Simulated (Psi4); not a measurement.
# InHF (SMILES [F][InH]) at UKMLYP/STO-3G

Aim: the vertical electron affinity of InHF at UKMLYP/STO-3G, from 2 runs. 

The results are computed with Psi4 1.11.

1 further run of the same task is left out (it didn't finish).

## Step 1: Starting point

InHF has 3 atoms, charge 0, and is taken as a doublet. As SMILES, `[F][InH]`. The coordinates come from a PBE0-D4/def2-TZVP (4 decimals) relaxation.

Bond lengths: F1–In2 1.970 Å, In2–H3 1.779 Å. Angles: F1–In2–H3 113.8°.

## Step 2: Energy and gradient at UKMLYP/STO-3G

The input, fhin.sdf:

```

     RDKit          3D

  3  2  0  0  0  0  0  0  0  0999 V2000
    1.0884    0.9895    0.6943 F   0  0  0  0  0  0  0  0  0  0  0  0
   -0.5225    0.3551   -0.2448 In  0  0  0  0  0  2  0  0  0  0  0  0
   -0.5769   -1.4094   -0.4628 H   0  0  0  0  0  0  0  0  0  0  0  0
  2  1  1  0
  3  2  1  0
M  RAD  1   2   2
M  END
$$$$
```

The input, run.py:

```python
import psi4
from rdkit import Chem

psi4.set_memory(1600000000)
psi4.set_num_threads(1)
psi4.core.set_output_file('psi4.out', False)

rd = Chem.SDMolSupplier('fhin.sdf', removeHs=False, sanitize=False)[0]
xyz = rd.GetConformer().GetPositions()
atoms = '\n'.join(f'{a.GetSymbol()} {x:.4f} {y:.4f} {z:.4f}' for a, (x, y, z) in zip(rd.GetAtoms(), xyz))
geom = psi4.geometry('0 2\n' + atoms + '\nsymmetry c1\nno_reorient\nno_com')

psi4.set_options(dict(basis='STO-3G', reference='uks', scf_type='pk'))

e = psi4.gradient('kmlyp')
print('gradient / Eh bohr^-1')
print(e.np.round(6))
```

On the command line:

```console
python run.py
```

psi4.out:

```text
[...]
  Running in c1 symmetry.
[...]
  Nuclear repulsion =  134.577512586815260
[...]
  Multiplicity = 2
[...]
  Nalpha       = 30
  Nbeta        = 29
[...]
    Number of basis functions: 33
[...]
   @UKS iter   1: -5782.04040493400407   -2.71505e+00   1.48896e-02 ADIIS/DIIS
[...]
   @UKS iter  13: -5782.23020509216803    4.54747e-12   4.85927e-09 DIIS
[...]
   @S^2 Observed:                7.559306553E-01
[...]
    Orbital Energies [Eh]
    ---------------------
    Alpha Occupied:
       1A   -980.629301     2A   -143.547679     3A   -136.070859
       4A   -136.070050     5A   -136.069795     6A    -26.569582
       7A    -24.852277     8A    -23.792393     9A    -23.788985
      10A    -23.787402    11A    -15.934720    12A    -15.934109
      13A    -15.932785    14A    -15.929958    15A    -15.929568
      16A     -3.841193    17A     -2.735901    18A     -2.726914
      19A     -2.723029    20A     -1.153074    21A     -0.401417
      22A     -0.386881    23A     -0.372368    24A     -0.368768
      25A     -0.367093    26A     -0.345668    27A     -0.294688
      28A     -0.262157    29A     -0.252329    30A     -0.139707
    Alpha Virtual:
[...]
  @UKS Final Energy: -5782.23020509216803
   => Energetics <=
    Nuclear Repulsion Energy =            134.5775125868152600
    One-Electron Energy =               -8280.9259387578676979
    Two-Electron Energy =                2438.1853083621067526
    DFT Exchange-Correlation Energy =     -74.0670872832228611
    Empirical Dispersion Energy =           0.0000000000000000
    VV10 Nonlocal Energy =                  0.0000000000000000
    Total Energy =                      -5782.2302050921689442
[...]
 Multipole Moments:
 ------------------------------------------------------------------------------------
     Multipole            Electronic (a.u.)      Nuclear  (a.u.)        Total (a.u.)
 ------------------------------------------------------------------------------------
 L = 1.  Multiply by 2.5417464519 to convert [e a0] to [Debye]
 Dipole X            :         30.4960892          -30.9608949           -0.4648057
 Dipole Y            :        -46.9086052           47.0466216            0.1380164
 Dipole Z            :         11.4972234          -11.7338764           -0.2366530
 Magnitude           :                                                    0.5395346
[...]
  -Total Gradient:
     Atom            X                  Y                   Z
    ------   -----------------  -----------------  -----------------
       1        0.043422411422     0.017530682525     0.025359767185
       2       -0.041444823942     0.028310457865    -0.019390983571
       3       -0.001940052676    -0.045971439241    -0.005962406851
[...]
```

Standard output:

```text
gradient / Eh bohr^-1
[[ 0.043422  0.017531  0.02536 ]
 [-0.041445  0.02831  -0.019391]
 [-0.00194  -0.045971 -0.005962]]
```

Wall time 2.8 s (1 thread of Intel Xeon 6975P-C (Granite Rapids), shared host); peak memory 0.27 GiB.

## Step 3: The singlet anion, same level

The input, calc.inp:

```
memory 1600 mb

molecule m {
  -1 1
  F
  In 1 1.969612
  H 2 1.778748 1 113.7635
  symmetry c1
  no_reorient
  no_com
}

set globals {
  basis     STO-3G
  reference uks
  scf_type  pk
}

energy_value, wavefunction = gradient('kmlyp', return_wfn=True)
```

On the command line:

```console
psi4 -n 1 calc.inp calc.out
```

calc.out:

```text
[...]
  Running in c1 symmetry.
[...]
  Nuclear repulsion =  134.577503646525628
[...]
  Multiplicity = 1
[...]
  Nalpha       = 30
  Nbeta        = 30
[...]
    Number of basis functions: 33
[...]
   @UKS iter   1: -5781.93979620173286   -2.61444e+00   1.29648e-02 DIIS/ADIIS
[...]
   @UKS iter  10: -5782.09590387443222   -1.09139e-11   7.03777e-09 DIIS
[...]
   @S^2 Observed:               -5.684341886E-14
[...]
    Orbital Energies [Eh]
    ---------------------
    Alpha Occupied:
       1A   -980.251814     2A   -143.173097     3A   -135.695914
       4A   -135.695299     5A   -135.694715     6A    -26.198263
       7A    -24.518884     8A    -23.420669     9A    -23.417932
      10A    -23.415955    11A    -15.562761    12A    -15.562533
      13A    -15.561143    14A    -15.558520    15A    -15.558203
      16A     -3.478253    17A     -2.374770    18A     -2.363526
      19A     -2.357065    20A     -0.864460    21A     -0.093323
      22A     -0.051177    23A     -0.015830    24A     -0.012069
      25A     -0.006219    26A     -0.004605    27A      0.020436
      28A      0.024039    29A      0.057052    30A      0.200532
    Alpha Virtual:
[...]
  @UKS Final Energy: -5782.09590387443222
   => Energetics <=
    Nuclear Repulsion Energy =            134.5775036465256278
    One-Electron Energy =               -8301.4108753128384706
    Two-Electron Energy =                2459.0282908404560658
    DFT Exchange-Correlation Energy =     -74.2908230485758452
    Empirical Dispersion Energy =           0.0000000000000000
    VV10 Nonlocal Energy =                  0.0000000000000000
    Total Energy =                      -5782.0959038744322243
[...]
 Multipole Moments:
 ------------------------------------------------------------------------------------
     Multipole            Electronic (a.u.)      Nuclear  (a.u.)        Total (a.u.)
 ------------------------------------------------------------------------------------
 L = 1.  Multiply by 2.5417464519 to convert [e a0] to [Debye]
 Dipole X            :         -1.4626927            1.7204533            0.2577605
 Dipole Y            :         -1.4860317            1.8161379            0.3301063
 Dipole Z            :         -0.0000000            0.0000000           -0.0000000
 Magnitude           :                                                    0.4188205
[...]
  -Total Gradient:
     Atom            X                  Y                   Z
    ------   -----------------  -----------------  -----------------
       1       -0.021932034860     0.029127641431     0.000000000000
       2        0.007145012367     0.004130575520    -0.000000000001
       3        0.014922143824    -0.033270068188     0.000000000000
[...]
```

It took 2.7 s on 1 thread of Intel Xeon 6975P-C (Granite Rapids), shared host; peak memory 0.24 GiB.

## Step 4: Results

At UKMLYP/STO-3G:

| quantity | value |
| --- | --- |
| doublet InHF: total energy | -5782.23021 Eh |
| doublet InHF: dipole moment | 1.37 D |
| doublet InHF: HOMO energy (highest over α and β) | -3.80 eV |
| doublet InHF: LUMO energy (lowest over α and β) | 1.83 eV |
| doublet InHF: ⟨S²⟩ | 0.756 |
| doublet InHF: largest force on an atom | 2.767 eV/Å |
| singlet anion: total energy | -5782.09590 Eh |
| singlet anion: HOMO energy | 5.46 eV |
| singlet anion: LUMO energy | 11.03 eV |
| singlet anion: HOMO–LUMO gap (to an unbound level, set by the basis) | 5.58 eV |
| singlet anion: largest force on an atom | 1.875 eV/Å |
| vertical electron affinity (to the singlet anion) | -3.655 eV |

The anion lies 3.65 eV (84 kcal/mol) above the neutral: the electron isn't bound at this level, and such a value depends on the basis. Without diffuse functions anions come out too high. The largest force (doublet InHF) is 2.77 eV/Å: the shape isn't a stationary point for this species at this level. In a minimal basis such a difference can be off by several eV, whatever the method. Relativity is left out (doublet InHF) although the molecule holds a heavy atom. The HOMO (singlet anion) lies at positive energy, 5.46 eV; only total energies tell whether the electron is bound. Relativity is left out (singlet anion) although the molecule holds a heavy atom.
